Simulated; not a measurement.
# Cl2F2H2OZr: reaction (ligand exchange)

Aim: the minimum-energy path and barrier of the reaction (ligand exchange). The ends are relaxed first, then joined by a nudged elastic band. Meant to form: Zr1–Cl7, H8–O2; to break: Zr1–O2, H8–Cl7. The start is a guess near the saddle point, from which both ends are pulled out.

Method: RKS PBE0-D4/def2-SVP.

## 1. The starting structure

Bond lengths: Zr1–O2 2.420 Å, O2–H3 1.010 Å, Zr1–F4 1.980 Å, Zr1–Cl5 2.518 Å, Zr1–F6 1.979 Å, Zr1–Cl7 2.820 Å. Angles: Zr1–O2–H3 109.5°, O2–Zr1–F4 109.4°, O2–Zr1–Cl5 109.5°, O2–Zr1–F6 109.5°, O2–Zr1–Cl7 71.6°, F4–Zr1–Cl5 109.5°, F4–Zr1–F6 109.5°, F4–Zr1–Cl7 75.6°, Cl5–Zr1–F6 109.5°, Cl5–Zr1–Cl7 64.5°, F6–Zr1–Cl7 173.5°.

As a file:

```xyz
8

Zr    0.0000    0.0000    0.0000
O     0.0000    0.0000    2.4200
H    -0.9095   -0.2814    2.7571
F     1.8671    0.0000   -0.6593
Cl   -1.1869    2.0563   -0.8392
F    -0.9326   -1.6157   -0.6593
Cl    1.0572    2.4585    0.8892
H     0.5446    1.2665    2.1491
```

## 2. A restrained relaxation towards end A

Springs on the bonds that form and break draw the guess towards this end; the thresholds are loose.

Input file input.yaml:

```yaml
crystal:
  periodic: [false, false, false]
  atoms:
    - { symbol: Zr, position_ang: [0.0, 0.0, 0.0] }
    - { symbol: O, position_ang: [0.0, 0.0, 2.42] }
    - { symbol: H, position_ang: [-0.9095, -0.2814, 2.7571] }
    - { symbol: F, position_ang: [1.8671, 0.0, -0.6593] }
    - { symbol: Cl, position_ang: [-1.1869, 2.0563, -0.8392] }
    - { symbol: F, position_ang: [-0.9326, -1.6157, -0.6593] }
    - { symbol: Cl, position_ang: [1.0572, 2.4585, 0.8892] }
    - { symbol: H, position_ang: [0.5446, 1.2665, 2.1491] }
basis:
  gaussian: { orbitals: def2-SVP }
hamiltonian:
  xc: pbe0
  dispersion: d4
relax:
  f_tol: 0.15
  max_steps: 25
  restrain:
    - { distance: [0, 6], at: 3.72, k: 30.0 }
    - { distance: [7, 1], at: 2.21, k: 30.0 }
    - { distance: [0, 1], at: 2.07, k: 30.0 }
    - { distance: [7, 6], at: 1.37, k: 30.0 }
output:
  orbitals: {}
```

Command:

```console
> dft run input.yaml --threads 4 --pin off --max-ram 5120MiB --backend cpu --events-out ev --progress --plain --runs-dir out
```

Standard output:

```text
Warning: RAYON_NUM_THREADS=4 ignored (pool sized by the plan → 4); use --threads N
The last accepted step is kept in <dir> (removed where the run ends without a failure and the disk answers)
Engine: dft, aarch64-unknown-linux-gnu
Functional definition: PBE0
  parameter a = 0.25
  parameter kappa = 0.804
  parameter beta = 0.06672455060314922
  exchange = (1 - a)*pbe_x(kappa = kappa, mu = beta*pi^2/3) + a*exact_x
  correlation = pbe_c(beta = beta)
1219 factors; integrals over basis functions are off by at most 3.0e-4 eV
mean field evaluation 1: about -33806.3975 eV, gradient 6.9e1 eV
mean field evaluation 2: about -33692.9727 eV, gradient 2.6e2 eV
mean field evaluation 4: about -33815.3571 eV, gradient 1.3e1 eV
mean field evaluation 8: about -33815.7428 eV, gradient 4.1e-1 eV
mean field evaluation 16: about -33815.7432 eV, gradient 8.4e-5 eV
mean field -33815.74322913 eV, -1242.7056425367 hartree, gradient 8.4e-5 eV, S^2 0.000000; 0 other end points of the search recorded, 0 dependent functions left out
the calculation of the forces begins
reference -33815.74329283 eV, -1242.7056448776 hartree; 37, 37 occupied and 82, 82 virtual orbitals, 1219 factors
relax step   1: F+E_penalty+E_count = -33815.93801980 eV  Δ(F+E_penalty+E_count) = +0.000e0 eV  max|allowed force component| = 2.950e0 eV/Å  E_restraint = 26.59260739 eV  max|allowed force component, restraints' pulls added| = 3.001e1 eV/Å  Δτ_max = 0.0000 Å  (30 SCF iters, accepted)
  distance Zr 0 - Cl 6 = 2.8200 Å
  distance H 7 - O 1 = 1.4050 Å
  distance Zr 0 - O 1 = 2.4200 Å
  distance H 7 - Cl 6 = 1.8086 Å
these checks for a lower state are left out or cut short: starts, cluster_reference, orbital_swaps, neighbouring_geometries, increment
1219 factors; integrals over basis functions are off by at most 3.7e-4 eV
mean field -33816.01303341 eV, -1242.7155576610 hartree, gradient 2.5e-5 eV, S^2 0.000000; 0 other end points of the search recorded, 0 dependent functions left out
the calculation of the forces begins
reference -33816.01309583 eV, -1242.7155599550 hartree; 37, 37 occupied and 82, 82 virtual orbitals, 1219 factors
relax step   2: F+E_penalty+E_count = -33816.20377903 eV  Δ(F+E_penalty+E_count) = -2.658e-1 eV  max|allowed force component| = 4.039e0 eV/Å  E_restraint = 11.57576766 eV  max|allowed force component, restraints' pulls added| = 2.115e1 eV/Å  Δτ_max = 0.1938 Å  (38 SCF iters, accepted)
  distance Zr 0 - Cl 6 = 3.1066 Å
  distance H 7 - O 1 = 1.6842 Å
  distance Zr 0 - O 1 = 2.3081 Å
  distance H 7 - Cl 6 = 1.6197 Å
these checks for a lower state are left out or cut short: starts, cluster_reference, orbital_swaps, neighbouring_geometries, increment
1219 factors; integrals over basis functions are off by at most 5.0e-4 eV
mean field evaluation 32: about -33816.6168 eV, gradient 1.5e-5 eV
mean field -33816.61678012 eV, -1242.7377449434 hartree, gradient 1.6e-5 eV, S^2 0.000000; 0 other end points of the search recorded, 0 dependent functions left out
the calculation of the forces begins
reference -33816.61684176 eV, -1242.7377472086 hartree; 37, 37 occupied and 82, 82 virtual orbitals, 1219 factors
relax step   3: F+E_penalty+E_count = -33816.80600307 eV  Δ(F+E_penalty+E_count) = -6.022e-1 eV  max|allowed force component| = 5.238e0 eV/Å  E_restraint = 3.62584238 eV  max|allowed force component, restraints' pulls added| = 9.917e0 eV/Å  Δτ_max = 0.1949 Å  (33 SCF iters, accepted)
  distance Zr 0 - Cl 6 = 3.3107 Å
  distance H 7 - O 1 = 1.9800 Å
  distance Zr 0 - O 1 = 2.1926 Å
  distance H 7 - Cl 6 = 1.4491 Å
these checks for a lower state are left out or cut short: starts, cluster_reference, orbital_swaps, neighbouring_geometries, increment
1219 factors; integrals over basis functions are off by at most 6.6e-4 eV
mean field -33817.52008024 eV, -1242.7709406104 hartree, gradient 1.3e-5 eV, S^2 0.000000; 0 other end points of the search recorded, 0 dependent functions left out
the calculation of the forces begins
reference -33817.52014151 eV, -1242.7709428621 hartree; 37, 37 occupied and 82, 82 virtual orbitals, 1219 factors
relax step   4: F+E_penalty+E_count = -33817.70825395 eV  Δ(F+E_penalty+E_count) = -9.023e-1 eV  max|allowed force component| = 4.117e0 eV/Å  E_restraint = 0.52106832 eV  max|allowed force component, restraints' pulls added| = 3.719e0 eV/Å  Δτ_max = 0.1948 Å  (33 SCF iters, accepted)
  distance Zr 0 - Cl 6 = 3.5352 Å
  distance H 7 - O 1 = 2.1891 Å
  distance Zr 0 - O 1 = 2.0666 Å
  distance H 7 - Cl 6 = 1.3575 Å
these checks for a lower state are left out or cut short: starts, cluster_reference, orbital_swaps, neighbouring_geometries, increment
1219 factors; integrals over basis functions are off by at most 7.0e-4 eV
mean field -33818.12748522 eV, -1242.7932623318 hartree, gradient 2.1e-5 eV, S^2 0.000000; 0 other end points of the search recorded, 0 dependent functions left out
the calculation of the forces begins
reference -33818.12754674 eV, -1242.7932645925 hartree; 37, 37 occupied and 82, 82 virtual orbitals, 1219 factors
relax step   5: F+E_penalty+E_count = -33818.31537411 eV  Δ(F+E_penalty+E_count) = -6.071e-1 eV  max|allowed force component| = 1.858e0 eV/Å  E_restraint = 0.06512719 eV  max|allowed force component, restraints' pulls added| = 8.014e-1 eV/Å  Δτ_max = 0.1947 Å  (31 SCF iters, accepted)
  distance Zr 0 - Cl 6 = 3.6885 Å
  distance H 7 - O 1 = 2.2184 Å
  distance Zr 0 - O 1 = 2.0202 Å
  distance H 7 - Cl 6 = 1.3418 Å
these checks for a lower state are left out or cut short: starts, cluster_reference, orbital_swaps, neighbouring_geometries, increment
1219 factors; integrals over basis functions are off by at most 7.1e-4 eV
mean field -33818.22300236 eV, -1242.7967725217 hartree, gradient 1.5e-5 eV, S^2 0.000000; 0 other end points of the search recorded, 0 dependent functions left out
the calculation of the forces begins
reference -33818.22306419 eV, -1242.7967747942 hartree; 37, 37 occupied and 82, 82 virtual orbitals, 1219 factors
relax step   6: F+E_penalty+E_count = -33818.40602955 eV  Δ(F+E_penalty+E_count) = -9.066e-2 eV  max|allowed force component| = 1.729e0 eV/Å  E_restraint = 0.05586402 eV  max|allowed force component, restraints' pulls added| = 6.789e-1 eV/Å  Δτ_max = 0.1952 Å  (32 SCF iters, accepted)
  distance Zr 0 - Cl 6 = 3.7210 Å
  distance H 7 - O 1 = 2.2232 Å
  distance Zr 0 - O 1 = 2.0168 Å
  distance H 7 - Cl 6 = 1.3432 Å
these checks for a lower state are left out or cut short: starts, cluster_reference, orbital_swaps, neighbouring_geometries, increment
1219 factors; integrals over basis functions are off by at most 7.1e-4 eV
mean field -33818.28303558 eV, -1242.7989787021 hartree, gradient 1.8e-5 eV, S^2 0.000000; 0 other end points of the search recorded, 0 dependent functions left out
the calculation of the forces begins
reference -33818.28309785 eV, -1242.7989809904 hartree; 37, 37 occupied and 82, 82 virtual orbitals, 1219 factors
relax step   7: F+E_penalty+E_count = -33818.46233695 eV  Δ(F+E_penalty+E_count) = -5.631e-2 eV  max|allowed force component| = 1.704e0 eV/Å  E_restraint = 0.06608416 eV  max|allowed force component, restraints' pulls added| = 1.856e-1 eV/Å  Δτ_max = 0.1997 Å  (31 SCF iters, accepted)
  distance Zr 0 - Cl 6 = 3.7180 Å
  distance H 7 - O 1 = 2.2075 Å
  distance Zr 0 - O 1 = 2.0147 Å
  distance H 7 - Cl 6 = 1.3334 Å
these checks for a lower state are left out or cut short: starts, cluster_reference, orbital_swaps, neighbouring_geometries, increment
1219 factors; integrals over basis functions are off by at most 7.0e-4 eV
mean field evaluation 64: about -33818.2948 eV, gradient 3.0e-1 eV
mean field -33818.29529751 eV, -1242.7994293197 hartree, gradient 1.4e-5 eV, S^2 0.000000; 0 other end points of the search recorded, 0 dependent functions left out
the calculation of the forces begins
reference -33818.29535992 eV, -1242.7994316130 hartree; 37, 37 occupied and 82, 82 virtual orbitals, 1219 factors
relax step   8: F+E_penalty+E_count = -33818.47389335 eV  Δ(F+E_penalty+E_count) = -1.156e-2 eV  max|allowed force component| = 1.699e0 eV/Å  E_restraint = 0.06993708 eV  max|allowed force component, restraints' pulls added| = 1.172e-1 eV/Å  Δτ_max = 0.1355 Å  (31 SCF iters, accepted)
  distance Zr 0 - Cl 6 = 3.7142 Å
  distance H 7 - O 1 = 2.2034 Å
  distance Zr 0 - O 1 = 2.0144 Å
  distance H 7 - Cl 6 = 1.3313 Å
1219 factors; integrals over basis functions are off by at most 7.0e-4 eV
mean field -33818.29529751 eV, -1242.7994293197 hartree, gradient 1.4e-5 eV, S^2 0.000000; 1 other end points of the search recorded, 0 dependent functions left out
the calculation of the forces begins
reference -33818.29535992 eV, -1242.7994316130 hartree; 37, 37 occupied and 82, 82 virtual orbitals, 1219 factors
Total energy: -33818.47395576 eV, -1242.8059948891 hartree
Atom 0 at    -0.134326    -0.118247    -0.081112 Å, force     0.014423     0.192575     1.699164 eV/Å
Atom 1 at    -0.186886    -0.015589     1.929995 Å, force     0.096742     0.079335    -1.666454 eV/Å
Atom 2 at    -0.737672    -0.344300     2.643946 Å, force    -0.044794    -0.064245     0.055419 eV/Å
Atom 3 at     1.648173    -0.203733    -0.707797 Å, force    -0.010075     0.010546    -0.009959 eV/Å
Atom 4 at    -1.399469     1.582380    -1.087824 Å, force     0.010129     0.020688    -0.002957 eV/Å
Atom 5 at    -0.986505    -1.721912    -0.598271 Å, force     0.029390    -0.003622     0.044482 eV/Å
Atom 6 at     1.420973     2.806867     1.598122 Å, force    -0.531154    -0.811759     0.554865 eV/Å
Atom 7 at     0.815612     1.898734     2.360542 Å, force     0.435341     0.576483    -0.674560 eV/Å
Dipole moment:    -0.235525    -0.263688     0.562355 e Å
```

Wall time 23 s (4 threads of Arm Neoverse V1, shared host); peak memory 0.31 GiB.

The steps of the relaxation:

| step | energy from step 1 (eV) | largest force component (eV/Å) |
| --- | --- | --- |
| 1 | 0.0000 | 2.9504 |
| 2 | -0.2658 | 4.0389 |
| 3 | -0.8680 | 5.2383 |
| 4 | -1.7702 | 4.1170 |
| 5 | -2.3774 | 1.8584 |
| 6 | -2.4680 | 1.7292 |
| 7 | -2.5243 | 1.7039 |
| 8 | -2.5359 | 1.6992 |

Step 1 is the start. Energies and forces in the table leave out the springs, which the log lists apart; the run stops on the force with the springs' pull added.

After: Bond lengths: Zr1–O2 2.014 Å, O2–H3 0.960 Å, Zr1–F4 1.891 Å, Zr1–Cl5 2.347 Å, Zr1–F6 1.888 Å, Cl7–H8 1.331 Å. Angles: Zr1–O2–H3 137.7°, O2–Zr1–F4 111.0°, O2–Zr1–Cl5 112.2°, O2–Zr1–F6 107.8°, F4–Zr1–Cl5 113.5°, F4–Zr1–F6 107.2°, Cl5–Zr1–F6 104.8°.

Pairs that crossed the distance rule for bonds on the way: came closer Cl7–H8; moved apart Zr1–Cl7.

## 3. Relaxing end A

It starts where the restrained run ended.

Input file input.yaml:

```yaml
crystal:
  periodic: [false, false, false]
  atoms:
    - { symbol: Zr, position_ang: [-0.134326, -0.118247, -0.081112] }
    - { symbol: O, position_ang: [-0.186886, -0.015589, 1.929995] }
    - { symbol: H, position_ang: [-0.737672, -0.3443, 2.643946] }
    - { symbol: F, position_ang: [1.648173, -0.203733, -0.707797] }
    - { symbol: Cl, position_ang: [-1.399469, 1.58238, -1.087824] }
    - { symbol: F, position_ang: [-0.986505, -1.721912, -0.598271] }
    - { symbol: Cl, position_ang: [1.420973, 2.806867, 1.598122] }
    - { symbol: H, position_ang: [0.815612, 1.898734, 2.360542] }
basis:
  gaussian: { orbitals: def2-SVP }
hamiltonian:
  xc: pbe0
  dispersion: d4
relax:
  f_tol: 0.03
  max_steps: 50
```

Command:

```console
> dft run input.yaml --threads 4 --pin off --max-ram 5120MiB --backend cpu --events-out ev --progress --plain --runs-dir out
```

Standard output:

```text
Warning: RAYON_NUM_THREADS=4 ignored (pool sized by the plan → 4); use --threads N
[... 8 set-up lines as earlier in the session ...]
1220 factors; integrals over basis functions are off by at most 4.2e-4 eV
mean field evaluation 1: about -33809.8643 eV, gradient 6.9e1 eV
mean field evaluation 2: about -33758.5998 eV, gradient 1.8e2 eV
mean field evaluation 4: about -33818.1189 eV, gradient 8.4e0 eV
mean field evaluation 8: about -33818.2945 eV, gradient 5.8e-1 eV
mean field evaluation 16: about -33818.2953 eV, gradient 9.5e-5 eV
mean field -33818.29530206 eV, -1242.7994294868 hartree, gradient 2.1e-5 eV, S^2 0.000000; 0 other end points of the search recorded, 0 dependent functions left out
the calculation of the forces begins
reference -33818.29536453 eV, -1242.7994317826 hartree; 37, 37 occupied and 82, 82 virtual orbitals, 1220 factors
relax step   1: F+E_penalty+E_count = -33818.47389791 eV  Δ(F+E_penalty+E_count) = +0.000e0 eV  max|allowed force component| = 1.699e0 eV/Å  Δτ_max = 0.0000 Å  (29 SCF iters, accepted)
these checks for a lower state are left out or cut short: starts, cluster_reference, orbital_swaps, neighbouring_geometries, increment
1220 factors; integrals over basis functions are off by at most 5.5e-4 eV
mean field -33818.41913789 eV, -1242.8039803697 hartree, gradient 2.1e-5 eV, S^2 0.000000; 0 other end points of the search recorded, 0 dependent functions left out
the calculation of the forces begins
reference -33818.41920072 eV, -1242.8039826785 hartree; 37, 37 occupied and 82, 82 virtual orbitals, 1220 factors
relax step   2: F+E_penalty+E_count = -33818.60772478 eV  Δ(F+E_penalty+E_count) = -1.338e-1 eV  max|allowed force component| = 3.914e-1 eV/Å  Δτ_max = 0.1907 Å  (30 SCF iters, accepted)
these checks for a lower state are left out or cut short: starts, cluster_reference, orbital_swaps, neighbouring_geometries, increment
1220 factors; integrals over basis functions are off by at most 5.7e-4 eV
mean field evaluation 32: about -33818.4548 eV, gradient 2.4e-5 eV
mean field -33818.45484890 eV, -1242.8052927251 hartree, gradient 2.4e-5 eV, S^2 0.000000; 0 other end points of the search recorded, 0 dependent functions left out
the calculation of the forces begins
reference -33818.45491233 eV, -1242.8052950560 hartree; 37, 37 occupied and 82, 82 virtual orbitals, 1220 factors
relax step   3: F+E_penalty+E_count = -33818.64887431 eV  Δ(F+E_penalty+E_count) = -4.115e-2 eV  max|allowed force component| = 3.078e-1 eV/Å  Δτ_max = 0.1946 Å  (30 SCF iters, accepted)
these checks for a lower state are left out or cut short: starts, cluster_reference, orbital_swaps, neighbouring_geometries, increment
1222 factors; integrals over basis functions are off by at most 6.0e-4 eV
mean field -33818.44821795 eV, -1242.8050490421 hartree, gradient 1.8e-5 eV, S^2 0.000000; 0 other end points of the search recorded, 0 dependent functions left out
the calculation of the forces begins
reference -33818.44828227 eV, -1242.8050514058 hartree; 37, 37 occupied and 82, 82 virtual orbitals, 1222 factors
relax step   4: F+E_penalty+E_count = -33818.64592142 eV  Δ(F+E_penalty+E_count) = +2.953e-3 eV  max|allowed force component| = 2.325e-1 eV/Å  Δτ_max = 0.1961 Å  (31 SCF iters, rejected (line search))
these checks for a lower state are left out or cut short: starts, cluster_reference, orbital_swaps, neighbouring_geometries, increment
1220 factors; integrals over basis functions are off by at most 6.1e-4 eV
mean field -33818.47471818 eV, -1242.8060229077 hartree, gradient 1.9e-5 eV, S^2 0.000000; 0 other end points of the search recorded, 0 dependent functions left out
the calculation of the forces begins
reference -33818.47478216 eV, -1242.8060252589 hartree; 37, 37 occupied and 82, 82 virtual orbitals, 1220 factors
relax step   5: F+E_penalty+E_count = -33818.66957855 eV  Δ(F+E_penalty+E_count) = -2.070e-2 eV  max|allowed force component| = 1.294e-1 eV/Å  Δτ_max = 0.0950 Å  (31 SCF iters, accepted)
these checks for a lower state are left out or cut short: starts, cluster_reference, orbital_swaps, neighbouring_geometries, increment
1220 factors; integrals over basis functions are off by at most 5.9e-4 eV
mean field -33818.47614906 eV, -1242.8060754916 hartree, gradient 1.4e-5 eV, S^2 0.000000; 0 other end points of the search recorded, 0 dependent functions left out
the calculation of the forces begins
reference -33818.47621300 eV, -1242.8060778412 hartree; 37, 37 occupied and 82, 82 virtual orbitals, 1220 factors
relax step   6: F+E_penalty+E_count = -33818.67121623 eV  Δ(F+E_penalty+E_count) = -1.638e-3 eV  max|allowed force component| = 1.014e-1 eV/Å  Δτ_max = 0.0298 Å  (31 SCF iters, accepted)
these checks for a lower state are left out or cut short: starts, cluster_reference, orbital_swaps, neighbouring_geometries, increment
1220 factors; integrals over basis functions are off by at most 6.0e-4 eV
mean field -33818.47732561 eV, -1242.8061187290 hartree, gradient 1.4e-5 eV, S^2 0.000000; 0 other end points of the search recorded, 0 dependent functions left out
the calculation of the forces begins
reference -33818.47738948 eV, -1242.8061210760 hartree; 37, 37 occupied and 82, 82 virtual orbitals, 1220 factors
relax step   7: F+E_penalty+E_count = -33818.67258348 eV  Δ(F+E_penalty+E_count) = -1.367e-3 eV  max|allowed force component| = 3.286e-2 eV/Å  Δτ_max = 0.0212 Å  (32 SCF iters, accepted)
these checks for a lower state are left out or cut short: starts, cluster_reference, orbital_swaps, neighbouring_geometries, increment
1220 factors; integrals over basis functions are off by at most 6.0e-4 eV
mean field evaluation 64: about -33818.4779 eV, gradient 1.0e-4 eV
mean field -33818.47787253 eV, -1242.8061388278 hartree, gradient 1.4e-5 eV, S^2 0.000000; 0 other end points of the search recorded, 0 dependent functions left out
the calculation of the forces begins
reference -33818.47793637 eV, -1242.8061411739 hartree; 37, 37 occupied and 82, 82 virtual orbitals, 1220 factors
relax step   8: F+E_penalty+E_count = -33818.67281418 eV  Δ(F+E_penalty+E_count) = -2.307e-4 eV  max|allowed force component| = 2.976e-2 eV/Å  Δτ_max = 0.0113 Å  (33 SCF iters, accepted)
1220 factors; integrals over basis functions are off by at most 6.0e-4 eV
mean field -33818.47787253 eV, -1242.8061388278 hartree, gradient 1.4e-5 eV, S^2 0.000000; 1 other end points of the search recorded, 0 dependent functions left out
the calculation of the forces begins
reference -33818.47793637 eV, -1242.8061411739 hartree; 37, 37 occupied and 82, 82 virtual orbitals, 1220 factors
Total energy: -33818.67287802 eV, -1242.8133051475 hartree
Atom 0 at    -0.054324     0.104059     0.027704 Å, force    -0.000718     0.001704     0.005722 eV/Å
Atom 1 at    -0.249715     0.087487     1.978738 Å, force    -0.008969    -0.009137     0.029761 eV/Å
Atom 2 at    -0.663536    -0.448843     2.662035 Å, force     0.012451     0.012877    -0.026574 eV/Å
Atom 3 at     1.708956    -0.138393    -0.631005 Å, force     0.002064    -0.000070    -0.001009 eV/Å
Atom 4 at    -1.384452     1.691520    -1.101196 Å, force     0.002365     0.002807    -0.001766 eV/Å
Atom 5 at    -0.877834    -1.540289    -0.405690 Å, force    -0.002897    -0.003837    -0.000814 eV/Å
Atom 6 at     1.274714     2.466086     1.336192 Å, force     0.005269     0.014933    -0.015195 eV/Å
Atom 7 at     0.686091     1.662573     2.190823 Å, force    -0.009567    -0.019277     0.009874 eV/Å
Dipole moment:    -0.062259    -0.087014     0.749586 e Å
```

It took 23 s on 4 threads of Arm Neoverse V1, shared host; peak memory 0.31 GiB.

Relaxation path:

| step | energy from step 1 (eV) | largest force component (eV/Å) |
| --- | --- | --- |
| 1 | 0.0000 | 1.6990 |
| 2 | -0.1338 | 0.3914 |
| 3 | -0.1750 | 0.3078 |
| 4x | -0.1720 | 0.2325 |
| 5 | -0.1957 | 0.1294 |
| 6 | -0.1973 | 0.1014 |
| 7 | -0.1987 | 0.0329 |
| 8 | -0.1989 | 0.0298 |

Step 1 is the start. 1 step was tried and not accepted (4; marked x where the table lists them).

After: Bond lengths: Zr1–O2 1.961 Å, O2–H3 0.962 Å, Zr1–F4 1.898 Å, Zr1–Cl5 2.359 Å, Zr1–F6 1.889 Å, Zr1–Cl7 3.010 Å, Cl7–H8 1.312 Å. Angles: Zr1–O2–H3 139.0°, O2–Zr1–F4 115.9°, O2–Zr1–Cl5 115.2°, O2–Zr1–F6 100.2°, O2–Zr1–Cl7 67.5°, F4–Zr1–Cl5 116.3°, F4–Zr1–F6 102.4°, F4–Zr1–Cl7 80.8°, Cl5–Zr1–F6 103.3°, Cl5–Zr1–Cl7 85.9°, F6–Zr1–Cl7 167.2°, Zr1–Cl7–H8 66.7°.

Pairs that crossed the distance rule for bonds on the way: came closer Zr1–Cl7.

(Continued in part 2 of 4.)
